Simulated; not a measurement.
# Na3B: one candidate structure, part 2 of 2

Aim: relax Na3B from this start, A15 type (Pm-3n, No. 223), and see where it ends.

DFT PBE, scalar-relativistic, plane waves, PAW. The steps go on from the part before.

**4. Relaxing cell and atoms**

input.yaml reads:

```yaml
crystal:
  lattice:
    - [5.5341843994, 0.0, 0.0]
    - [0.0, 5.5341843994, 0.0]
    - [0.0, 0.0, 5.5341843994]
  atoms:
    - { symbol: Na, position: [0.0, 0.5, 0.25] }
    - { symbol: Na, position: [0.0, 0.5, 0.75] }
    - { symbol: Na, position: [0.25, 0.0, 0.5] }
    - { symbol: Na, position: [0.75, 0.0, 0.5] }
    - { symbol: Na, position: [0.5, 0.75, 0.0] }
    - { symbol: Na, position: [0.5, 0.25, 0.0] }
    - { symbol: B, position: [0.0, 0.0, 0.0] }
    - { symbol: B, position: [0.5, 0.5, 0.5] }
basis:
  ecutwfc: 420
kpoints:
  mp_grid: { grid: [8, 8, 8] }
hamiltonian:
  xc: pbe
scf:
  occupations: { method: gaussian, width: 0.1 }
output:
  forces: true
  stress: true
  eigenvalues: true
  write_density: true
  write_potential: true
  elf: true
  volumetric_format: npy
relax:
  adjacent_minimum: "off"
  f_tol: 0.01
  max_steps: 80
  cell: { stress_tol: 0.05 }
```

On the command line:

```bash
dft run input.yaml --threads 1 --pin off --max-ram 2560MiB --backend cpu --events-out ev --progress --plain --runs-dir out
```

Output:

```text
Warning: RAYON_NUM_THREADS=1 ignored (pool sized by the plan → 1); use --threads N
Engine: dft, x86_64-unknown-linux-gnu
Pseudopotentials: kind: paw
Pseudopotential: Na, paw, valence charge 9, recommended cutoff 420 eV (normal), Na.paw
Pseudopotential: B, paw, valence charge 3, recommended cutoff 420 eV (normal), B.paw
Functional definition: PBE
  parameter kappa = 0.804
  parameter beta = 0.06672455060314922
  exchange = pbe_x(kappa = kappa, mu = beta*pi^2/3)
  correlation = pbe_c(beta = beta)
Crystal: 8 atoms, lattice volume = 169.497 Å³
Basis set: ecut = 420 eV, 3287 PW (Γ), exchange–correlation on 80×80×80 points (8 copies of the dense FFT grid, shifted against one another)
Bands: 38, of which v1, the nominal top of the filled ones, is band 30 counted from 1 (29 counted from 0)
Symmetry: 48 space group operations
Space group: Pm-3n (ITA 223), of the structure as read, at distance tolerance 5.5e-5 Å
k-points: 35 of 512
Non-local potential: Na, projectors of the file, l = 0: 3, l = 1: 2, l = 2: 1
Non-local potential: B, projectors of the file, l = 0: 2, l = 1: 2, l = 2: 1
PAW form: soft (Blöchl's): semilocal exchange-correlation on the pseudo side does not see the compensation charge
PAW one-centre angular grid: Na, 110 points (default); XC on 64 Gauss nodes
PAW one-centre angular grid: B, 110 points (default); XC on 64 Gauss nodes
Initial density: superposition of atomic densities (neutral atoms: chi_scale 0, normalization atom), corrected by the library's trained network
Initial wavefunctions: pseudopotential atomic-orbital guess
Functional: x = pbe(κ = 0.804, μ = 0.2195149727645171), c = pbe(β = 0.06672455060314922)
SCF iter   1: F=—  HF=-9223.632585 eV  |F-HF|=—  |Δ(HF+E_count)|=         —  Δρ=1.49e-3  dr2=9.22e-3  ethr=1.77e-3  ⟨swp⟩=6.3  Hψ=5049  notcnv=0
preconditioner: auto → Kerker (q_TF=auto, 2.295 Å⁻¹)  [metal: Δε(μ)=0.025 eV  Ē_g=5.069 eV  σ=0.100 eV  W_gap=0.14  n_scr=32 (ndim 8)  ℏωp=9.9 eV  f_vac=0.000  D(μ)=6.11/eV (n_scr^D=56)]
SCF iter   2: F=—  HF=-9223.627991 eV  |F-HF|=—  |Δ(HF+E_count)|=   4.59e-3  Δρ=9.61e-4  dr2=4.19e-3  ethr=1.54e-5  ⟨swp⟩=2.0  Hψ=1749  notcnv=0  defer=1
SCF iter   3: F=—  HF=-9223.627147 eV  |F-HF|=—  |Δ(HF+E_count)|=   8.45e-4  Δρ=4.27e-4  dr2=1.72e-4  ethr=6.98e-6  ⟨swp⟩=2.1  Hψ=1546  notcnv=0  defer=1
SCF iter   4: F=—  HF=-9223.627022 eV  |F-HF|=—  |Δ(HF+E_count)|=   1.25e-4  Δρ=1.38e-4  dr2=2.98e-5  ethr=2.86e-7  ⟨swp⟩=2.0  Hψ=2242  notcnv=0  defer=1
SCF iter   5: F=—  HF=-9223.626881 eV  |F-HF|=—  |Δ(HF+E_count)|=   1.41e-4  Δρ=7.62e-5  dr2=1.09e-5  ethr=4.96e-8  ⟨swp⟩=2.0  Hψ=2317  notcnv=0  defer=1
SCF iter   6: F=—  HF=-9223.626876 eV  |F-HF|=—  |Δ(HF+E_count)|=   4.62e-6  Δρ=8.36e-6  dr2=1.25e-7  ethr=1.82e-8  ⟨swp⟩=2.0  Hψ=2132  notcnv=0  defer=1
SCF iter   7: F=-9223.626876 eV  HF=-9223.626876 eV  |F-HF|=5.17e-9  |Δ(HF+E_count)|=  2.00e-11  Δρ=2.41e-6  dr2=1.31e-8  ethr=1.67e-10  ⟨swp⟩=11.3  Hψ=7342  notcnv=0
SCF 1 converged in 7 iterations: F = -9223.626876 eV  dr2 = 1.31e-8
relax step   1: F+E_penalty+E_count = -9223.62687614 eV  Δ(F+E_penalty+E_count) = +0.000e0 eV  max|allowed force component| = 2.116e-17 eV/Å  Δτ_max = 0.0000 Å  P = +0.343 GPa  Ω = 169.497 Å³  (7 SCF iters, dr2 threshold 1.00e-7 eV, accepted)
Crystal: 8 atoms, lattice volume = 171.527 Å³
Basis set: ecut = 420 eV, 3407 PW (Γ), exchange–correlation on 80×80×80 points (8 copies of the dense FFT grid, shifted against one another)
Initial density: handed on by an earlier stage of this run
Initial wavefunctions: those handed on with the density
iter 1 solved again at ethr=1.05e-6 eV; its pass at ethr=3.10e-3 eV (dr2=6.31e-4 eV) is discarded
SCF iter   1: F=—  HF=-9223.629800 eV  |F-HF|=—  |Δ(HF+E_count)|=         —  Δρ=3.51e-4  dr2=6.53e-4  ethr=1.05e-6  ⟨swp⟩=2.1  Hψ=5677  notcnv=0
preconditioner: auto → Kerker (q_TF=auto, 2.290 Å⁻¹)  [metal: Δε(μ)=0.023 eV  Ē_g=5.042 eV  σ=0.100 eV  W_gap=0.13  n_scr=32 (ndim 8)  ℏωp=9.8 eV  f_vac=0.000  D(μ)=6.18/eV (n_scr^D=56)]
SCF iter   2: F=—  HF=-9223.629698 eV  |F-HF|=—  |Δ(HF+E_count)|=   1.03e-4  Δρ=2.09e-4  dr2=2.51e-4  ethr=1.05e-6  ⟨swp⟩=1.6  Hψ=1368  notcnv=0
SCF iter   3: F=—  HF=-9223.629504 eV  |F-HF|=—  |Δ(HF+E_count)|=   1.93e-4  Δρ=4.91e-5  dr2=7.66e-6  ethr=4.18e-7  ⟨swp⟩=2.0  Hψ=1540  notcnv=0
SCF iter   4: F=—  HF=-9223.629503 eV  |F-HF|=—  |Δ(HF+E_count)|=   1.18e-6  Δρ=2.11e-5  dr2=5.18e-7  ethr=1.28e-8  ⟨swp⟩=3.0  Hψ=2258  notcnv=0
iter 5 did not close the SCF: its close was put off for the readings that it lacked (scf_convergence_deferred on its scf_iter line)
SCF iter   5: F=-9223.629503 eV  HF=-9223.629503 eV  |F-HF|=3.03e-9  |Δ(HF+E_count)|=   1.62e-7  Δρ=4.58e-6  dr2=5.75e-8  ethr=8.64e-10  ⟨swp⟩=2.0  Hψ=2170  notcnv=0
SCF iter   6: F=-9223.629503 eV  HF=-9223.629503 eV  |F-HF|=1.45e-9  |Δ(HF+E_count)|=   4.71e-9  Δρ=1.24e-6  dr2=3.34e-9  ethr=9.58e-11  ⟨swp⟩=5.0  Hψ=6368  notcnv=0
SCF 2 converged in 6 iterations: F = -9223.629503 eV  dr2 = 3.34e-9
relax step   2: F+E_penalty+E_count = -9223.62950308 eV  Δ(F+E_penalty+E_count) = -2.627e-3 eV  max|allowed force component| = 2.895e-17 eV/Å  Δτ_max = 0.0000 Å  P = +0.115 GPa  Ω = 171.527 Å³  energy of the carried Pulay correction = -2.587e-4 eV  (6 SCF iters, dr2 threshold 2.93e-7 eV, accepted)
Crystal: 8 atoms, lattice volume = 172.572 Å³
iter 1 solved again at ethr=2.66e-7 eV; its pass at ethr=3.10e-3 eV (dr2=1.60e-4 eV) is discarded
SCF iter   1: F=—  HF=-9223.629936 eV  |F-HF|=—  |Δ(HF+E_count)|=         —  Δρ=1.75e-4  dr2=1.65e-4  ethr=2.66e-7  ⟨swp⟩=2.1  Hψ=5659  notcnv=0
preconditioner: auto → Kerker (q_TF=auto, 2.288 Å⁻¹)  [metal: Δε(μ)=0.021 eV  Ē_g=5.025 eV  σ=0.100 eV  W_gap=0.12  n_scr=32 (ndim 8)  ℏωp=9.8 eV  f_vac=0.000  D(μ)=6.21/eV (n_scr^D=56)]
SCF iter   2: F=—  HF=-9223.629912 eV  |F-HF|=—  |Δ(HF+E_count)|=   2.47e-5  Δρ=1.05e-4  dr2=6.33e-5  ethr=2.66e-7  ⟨swp⟩=1.6  Hψ=1368  notcnv=0
SCF iter   3: F=—  HF=-9223.629756 eV  |F-HF|=—  |Δ(HF+E_count)|=   1.56e-4  Δρ=2.46e-5  dr2=1.95e-6  ethr=1.06e-7  ⟨swp⟩=2.0  Hψ=1542  notcnv=0
SCF iter   4: F=—  HF=-9223.629755 eV  |F-HF|=—  |Δ(HF+E_count)|=   8.56e-7  Δρ=1.03e-5  dr2=1.26e-7  ethr=3.25e-9  ⟨swp⟩=3.0  Hψ=2257  notcnv=0
iter 5 did not close the SCF: its close was put off for the readings that it lacked (scf_convergence_deferred on its scf_iter line)
SCF iter   5: F=-9223.629755 eV  HF=-9223.629755 eV  |F-HF|=8.33e-10  |Δ(HF+E_count)|=   3.80e-8  Δρ=2.29e-6  dr2=1.45e-8  ethr=2.09e-10  ⟨swp⟩=2.0  Hψ=2170  notcnv=0
SCF iter   6: F=-9223.629755 eV  HF=-9223.629755 eV  |F-HF|=3.67e-10  |Δ(HF+E_count)|=   1.27e-9  Δρ=6.27e-7  dr2=8.50e-10  ethr=2.42e-11  ⟨swp⟩=4.5  Hψ=6278  notcnv=0
SCF 3 converged in 6 iterations: F = -9223.629755 eV  dr2 = 8.50e-10
relax step   3: F+E_penalty+E_count = -9223.62975487 eV  Δ(F+E_penalty+E_count) = -2.518e-4 eV  max|allowed force component| = 2.096e-17 eV/Å  Δτ_max = 0.0000 Å  P = +0.003 GPa  Ω = 172.572 Å³  energy of the carried Pulay correction = -3.906e-4 eV  (6 SCF iters, dr2 threshold 3.31e-8 eV, accepted)
Initial wavefunctions: pseudopotential atomic-orbital guess (no wavefunctions were taken with the density)
iter 1 solved again at ethr=1.14e-7 eV; its pass at ethr=3.10e-3 eV (dr2=6.82e-5 eV) is discarded
SCF iter   1: F=—  HF=-9223.629588 eV  |F-HF|=—  |Δ(HF+E_count)|=         —  Δρ=1.83e-4  dr2=1.21e-6  ethr=1.14e-7  ⟨swp⟩=2.9  Hψ=7852  notcnv=0
preconditioner: auto → Kerker (q_TF=auto, 2.288 Å⁻¹)  [metal: Δε(μ)=0.021 eV  Ē_g=5.027 eV  σ=0.100 eV  W_gap=0.12  n_scr=32 (ndim 8)  ℏωp=9.8 eV  f_vac=0.000  D(μ)=6.22/eV (n_scr^D=56)]
SCF iter   2: F=—  HF=-9223.629988 eV  |F-HF|=—  |Δ(HF+E_count)|=   4.00e-4  Δρ=9.25e-5  dr2=3.13e-7  ethr=2.02e-9  ⟨swp⟩=2.8  Hψ=2263  notcnv=0
SCF iter   3: F=—  HF=-9223.630169 eV  |F-HF|=—  |Δ(HF+E_count)|=   1.81e-4  Δρ=1.87e-6  dr2=8.76e-9  ethr=5.22e-10  ⟨swp⟩=2.0  Hψ=2186  notcnv=0
SCF iter   4: F=—  HF=-9223.630169 eV  |F-HF|=—  |Δ(HF+E_count)|=   5.76e-9  Δρ=1.07e-6  dr2=3.82e-9  ethr=1.46e-11  ⟨swp⟩=1.0  Hψ=1355  notcnv=0
SCF iter   5: F=—  HF=-9223.630169 eV  |F-HF|=—  |Δ(HF+E_count)|=  3.93e-10  Δρ=5.54e-7  dr2=1.15e-9  ethr=6.37e-12  ⟨swp⟩=2.0  Hψ=1455  notcnv=0
SCF iter   6: F=-9223.630169 eV  HF=-9223.630169 eV  |F-HF|=2.18e-11  |Δ(HF+E_count)|=  4.37e-11  Δρ=9.04e-8  dr2=4.15e-11  ethr=1.00e-12  ⟨swp⟩=4.0  Hψ=5985  notcnv=0
SCF 4 converged in 6 iterations: F = -9223.630169 eV  dr2 = 4.15e-11
relax step   4: F+E_penalty+E_count = -9223.63016861 eV  Δ(F+E_penalty+E_count) = -4.137e-4 eV  max|allowed force component| = 1.662e-17 eV/Å  Δτ_max = 0.0000 Å  P = +0.005 GPa  Ω = 172.572 Å³  stress off target by 4.62e-3 GPa  SCF on the basis re-selected at this cell (its energy is not comparable with the rows above)  (6 SCF iters)
basis re-selected at this cell: Δ(F+E_penalty+E_count) = -4.137e-4 eV, ΔP = +0.001 GPa vs the last step (what re-selecting the basis moved, of the pressure what is left beyond the Pulay correction that the steps carried, after the strain that the cell walked since its last selection, with what the two solves' SCF thresholds leave and, on support functions, any second-order correction that the steps lacked; it is no measure of the basis error at this ecutwfc). This SCF's stress stands 4.62e-3 GPa from its target on what of the cell is left free (relax.cell.stress_tol is 5.00e-2 GPa) and its largest allowed force component is 1.66e-17 eV/Å (relax.f_tol is 1.00e-2 eV/Å): within both
SCF converged after 6 iterations
Free energy (F): -9223.630169 eV
Harris-Foulkes:  -9223.630169 eV  (|F-HF|=2.18e-11)
Internal energy: -9223.599090 eV  (E = F + TS)
E sigma→0 (E₀):  -9223.614629 eV
Entropy (-TS):   -0.031079 eV (-3.885 meV/atom)
Fermi energy:    3.448519 eV
--- Per-component energies (eV) ---
  E_band       = -1334.095704
  E_kinetic    = 798.536133
  E_local      = -8072.838715  (includes V_loc(G=0)·N_el)
  E_nonlocal   = 720.019779
  E_hartree    = 2914.747030
  E_xc         = -289.870633
  E_vxc        = -365.976978  (∫ρ·V_xc dr)
  E_paw        = -1735.297857  (= ΣΔE_a)
  E_vpaw       = -243.330044  (= ΣTr[D̂ρ^β])
  E_aug_tail   = -0.000164  (compensation charges beyond the density's cutoff)
  E_ewald      = -3558.894663
  E_smearing   = -0.031079  (= −TS)
  E_closure    = 0.000000  (closes the sum)
  Σ components = -9223.630169   (vs F -9223.630169, Δ=0.00e0)
--- Forces (eV/Å), atoms counted from 1 ---
  atom   1  Na     0.00000000    -0.00000000    -0.00000000
  atom   2  Na    -0.00000000     0.00000000     0.00000000
  atom   3  Na     0.00000000     0.00000000    -0.00000000
  atom   4  Na    -0.00000000    -0.00000000     0.00000000
  atom   5  Na     0.00000000     0.00000000     0.00000000
  atom   6  Na    -0.00000000    -0.00000000    -0.00000000
  atom   7  B      0.00000000     0.00000000     0.00000000
  atom   8  B     -0.00000000    -0.00000000     0.00000000
  max |Σ_I F_I| component: 9.25e-18 eV/Å
--- Stress (GPa, compression-positive) ---
        0.004624      -0.000000       0.000000
       -0.000000       0.004624      -0.000000
       -0.000000      -0.000000       0.004624
  P = ⅓ Tr σ = 0.0046 GPa (0.046 kbar)
--- Band table (eV; the first three rows and the last of 35) ---
  k-point 0: bands = ["-49.1083", "-49.1015", "-49.1015", "-49.0770", "-49.0770", "-49.0770", "-21.2388", "-21.2388", "-21.2124", "-21.0300", "-21.0300", "-21.0300", "-20.9719", "-20.9719", "-20.9719", "-20.9707", "-20.9707", "-20.9707", "-20.9547", "-20.9547", "-20.9547", "-20.9529", "-20.9529", "-20.9529", "-2.7354", "-1.4610", "2.6205", "2.6205", "2.6205", "4.1719", "4.1719", "4.1719", "4.3358", "4.8573", "4.8573", "8.5799", "8.5799", "8.5799"]
  k-point 1: bands = ["-49.1078", "-49.1017", "-49.1008", "-49.0780", "-49.0770", "-49.0770", "-21.2383", "-21.2332", "-21.2086", "-21.0297", "-21.0297", "-21.0275", "-20.9763", "-20.9763", "-20.9741", "-20.9713", "-20.9658", "-20.9658", "-20.9623", "-20.9556", "-20.9556", "-20.9554", "-20.9529", "-20.9529", "-2.6852", "-1.4959", "2.4510", "2.6709", "2.6709", "3.5807", "4.1085", "4.1085", "4.9103", "4.9718", "5.1904", "8.0868", "8.1593", "8.1593"]
  k-point 2: bands = ["-49.1066", "-49.1022", "-49.0985", "-49.0809", "-49.0770", "-49.0770", "-21.2369", "-21.2282", "-21.1867", "-21.0289", "-21.0289", "-21.0204", "-20.9967", "-20.9799", "-20.9799", "-20.9763", "-20.9694", "-20.9610", "-20.9610", "-20.9575", "-20.9575", "-20.9573", "-20.9531", "-20.9531", "-2.5403", "-1.6082", "2.1859", "2.8181", "2.8181", "2.9872", "3.9250", "3.9250", "5.1389", "5.6247", "5.8959", "7.3452", "7.8188", "7.8188"]
  k-point 34: bands = ["-49.0904", "-49.0904", "-49.0904", "-49.0904", "-49.0904", "-49.0904", "-21.0965", "-21.0965", "-21.0965", "-21.0965", "-21.0965", "-21.0965", "-21.0177", "-21.0177", "-20.9787", "-20.9787", "-20.9787", "-20.9787", "-20.9787", "-20.9787", "-20.9635", "-20.9635", "-20.9635", "-20.9635", "-1.7189", "-1.7189", "2.3078", "2.3078", "2.3078", "2.3078", "2.3078", "2.3078", "7.5149", "7.5149", "7.5149", "7.5149", "7.5149", "7.5149"]
--- Relaxed structure (3 steps of the walk, 3 accepted, 1 SCFs on fresh bases) ---
  F+E_penalty+E_count = -9223.63016861 eV   max|allowed force component| = 1.662e-17 eV/Å   (the final SCF, on the basis selected at the relaxed cell)
  cell:  # Å, volume = 172.5723 Å³
    - [5.567458704726393, 7.7037197775489426e-34, 0.0]
    - [7.7037197775489426e-34, 5.567458704726393, 4.49383653690355e-34]
    - [-1.2839532962581572e-34, 4.49383653690355e-34, 5.567458704726393]
  atoms:
    - { symbol: Na, position: [2.365353979201742e-34, 0.5, 0.25] }
    - { symbol: Na, position: [1.6693417738274362e-34, 0.5, 0.75] }
    - { symbol: Na, position: [0.25, -1.2778349083043892e-34, 0.5] }
    - { symbol: Na, position: [0.75, 1.1418950244422214e-35, 0.5] }
    - { symbol: Na, position: [0.5, 0.75, 1.7762811491323433e-35] }
    - { symbol: Na, position: [0.5, 0.25, 3.2625572126920565e-36] }
    - { symbol: B, position: [7.413254999950287e-35, 5.201966222459004e-35, 9.062658924144605e-36] }
    - { symbol: B, position: [0.5, 0.5, 0.5] }
```

Run time: 42 s. Hardware: 1 thread of Intel Xeon Platinum 8375C at 2.90GHz (Ice Lake), shared host; peak memory 0.53 GiB.

The steps of the relaxation:

```
step  energy from step 1 (eV/cell)  largest force component (eV/Å)  pressure (GPa)  volume (Å³)
   1                        0.0000                          0.0000            0.34       169.50
   2                       -0.0026                          0.0000            0.12       171.53
   3                       -0.0029                          0.0000            0.00       172.57
   4                       -0.0033                          0.0000            0.00       172.57
```

Step 1 is the start. Step 4 repeats the geometry before it on a plane-wave basis chosen anew for that cell, so its energy need not be comparable with the rows above.

|  | before | after | change |
| --- | --- | --- | --- |
| a (Å) | 5.534 | 5.567 | +0.6 % |
| b (Å) | 5.534 | 5.567 | +0.6 % |
| c (Å) | 5.534 | 5.567 | +0.6 % |
| volume (Å³/atom) | 21.19 | 21.57 | +1.8 % |
| shortest distance (Å) | 2.767 | 2.784 | +0.6 % |
| space group (0.01 Å) | Pm-3n | Pm-3n | same |

Forces and stress were held to the start's 48 operations: a distortion of lower symmetry was not tested.

Density in a lattice plane of the grid's cell (edges 5.57 and 5.57 Å, at 0.000 of the third edge), which holds Na and B.

Ten even steps from ' ' (0.04 e/Å³) to '@' (20.73 e/Å³):
```
                                                
                                                
                                                
                                                
                                                
                                                
                                                
          ......                  ......        
        ..==**==..              ..==**==..      
        --##@@##--              --##@@##--      
        ..==**==..              ..==**==..      
          ......                  ......        
                                                
                                                
                                                
                                                
                                                
                                                
                                                
                                                
```
Columns run along the first of these edges and rows up along the second, over one cell in 24 and 20 even steps from the bottom left corner. Atoms in the plane (fractional): Na at (0.25, 0.50), Na at (0.75, 0.50), B at (0.00, 0.00).

ELF in the same plane.

Ten even steps from ' ' (0.03) to '@' (0.82):
```
..--##@@@@@@##**--..          ..--**##@@@@@@##--
##%%@@@@@@%%##++==::..      ..::==++##%%@@@@@@%%
@@@@@@@@%%##**++==--::......::--==++**##%%@@@@@@
@@@@@@%%##++==--------::::::--------==++##%%@@@@
%%##**++--..........::------::..........--++**##
++==::..            ..::::::..            ..::==
::..      ::--::..      ..      ..::--::      ..
      ..++**####++::          ::++####**++..    
    ..==**++==++##==..      ..==##++==++**==..  
    ..++**--..--**++..      ..++**--..--**++..  
    ..==**++==++##==..      ..==##++==++**==..  
      ..++**####++::          ::++####**++..    
::..      ::--::..      ..      ..::--::      ..
++==::..            ..::::::..            ..::==
%%##**++--..........::------::..........--++**##
@@@@@@%%##++==--------::::::--------==++##%%@@@@
@@@@@@@@%%##**++==--::......::--==++**##%%@@@@@@
##%%@@@@@@%%##++==::..      ..::==++##%%@@@@@@%%
..--##@@@@@@##**--..          ..--**##@@@@@@##--
    ++@@@@@@%%**--..          ..--**%%@@@@@@++  
```
Columns run along the first of these edges and rows up along the second, over one cell in 24 and 20 even steps from the bottom left corner. Atoms in the plane (fractional): Na at (0.25, 0.50), Na at (0.75, 0.50), B at (0.00, 0.00).

Both are smooth fields of the valence electrons: close to the nuclei they are not physical.

The highest ELF values outside the cores: 0.83 in the shell around B, 0.9 Å from B.

**5. Results**

This closing draws on all 2 parts. Changes of volume or cell count from the first structure of part 1.

Formation energies count from the elements, computed with the same settings in runs not shown here.

| quantity | value |
| --- | --- |
| cell | a = 5.567 Å, b = 5.567 Å, c = 5.567 Å, α = 90.00°, β = 90.00°, γ = 90.00° |
| space group | Pm-3n (No. 223) |
| volume | 21.57 Å³/atom |
| gap on the mesh | none (metal) |
| formation energy from the elements | +0.839 eV/atom |

What this shows: The space group stayed Pm-3n, and from the first guess the volume went from 17.78 to 21.57 Å³/atom. The formation energy of +0.84 eV/atom is positive, so the elements lie lower than this structure; another structure of the compound can lie lower.
